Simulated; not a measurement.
# C2H10Si2: the cost of one run

Method: the settings change from run to run; program: unnamed code, Gaussian basis.

**1. The molecule**

An earlier PBE0-D4 in a triple-zeta def2 set relaxation fixed the geometry.

SMILES `[SiH3]CC[SiH3]`, 14 atoms, charge 0, spin multiplicity 1.

Atoms are counted from 1 here; the program's logs count them from 0.

Bond lengths: Si1–C2 1.881 Å, Si1–H5 1.487 Å, Si1–H6 1.488 Å, Si1–H7 1.489 Å, C2–C3 1.533 Å, C2–H8 1.096 Å, C2–H9 1.096 Å, C3–Si4 1.881 Å, C3–H10 1.096 Å, C3–H11 1.096 Å, Si4–H12 1.488 Å, Si4–H13 1.489 Å, Si4–H14 1.487 Å. Angles: C2–Si1–H5 111.6°, C2–Si1–H6 109.7°, C2–Si1–H7 110.1°, H5–Si1–H6 108.3°, H5–Si1–H7 108.3°, H6–Si1–H7 108.8°, Si1–C2–C3 115.8°, Si1–C2–H8 107.7°, Si1–C2–H9 106.7°, C3–C2–H8 110.5°, C3–C2–H9 110.0°, H8–C2–H9 105.7°, C2–C3–Si4 115.8°, C2–C3–H10 110.4°, C2–C3–H11 110.0°, Si4–C3–H10 107.7°, Si4–C3–H11 106.7°, H10–C3–H11 105.7° and more.

**2. r2SCAN0/def2-TZVPD**

Options: finite nuclei, D3(BJ) dispersion, high accuracy.

in.yaml reads:

```yaml
crystal:
  periodic: [false, false, false]
  atoms:
    - {symbol: Si, position_ang: [-0.350977, 1.863006, 0.296265]}
    - {symbol: C, position_ang: [0.306246, 0.277921, 1.066020]}
    - {symbol: C, position_ang: [-0.219880, -1.026846, 0.456327]}
    - {symbol: Si, position_ang: [0.289462, -1.361720, -1.322724]}
    - {symbol: H, position_ang: [0.171254, 2.060972, -1.082226]}
    - {symbol: H, position_ang: [0.058937, 3.029637, 1.123884]}
    - {symbol: H, position_ang: [-1.838062, 1.820894, 0.230436]}
    - {symbol: H, position_ang: [1.400611, 0.310678, 1.015185]}
    - {symbol: H, position_ang: [0.057775, 0.319360, 2.133030]}
    - {symbol: H, position_ang: [-1.314597, -1.056412, 0.501240]}
    - {symbol: H, position_ang: [0.124283, -1.882591, 1.048980]}
    - {symbol: H, position_ang: [-0.104089, -2.744840, -1.704930]}
    - {symbol: H, position_ang: [1.765457, -1.226327, -1.466291]}
    - {symbol: H, position_ang: [-0.359619, -0.412931, -2.266496]}
basis:
  gaussian: {orbitals: def2-TZVPD, nuclear_model: gaussian}
hamiltonian: {xc: {name: r2SCAN0}, dispersion: d3bj}
accuracy: high
output: {forces: true}
```

Launch:

```
dft run in.yaml --threads 2 --pin off --events-out ev --progress --plain --max-ram 32768MiB --backend cpu
```

What time and memory should one allow on 2 threads of AMD EPYC 7R13, shared host?

About 46 s, with a peak of 2.1 GiB.
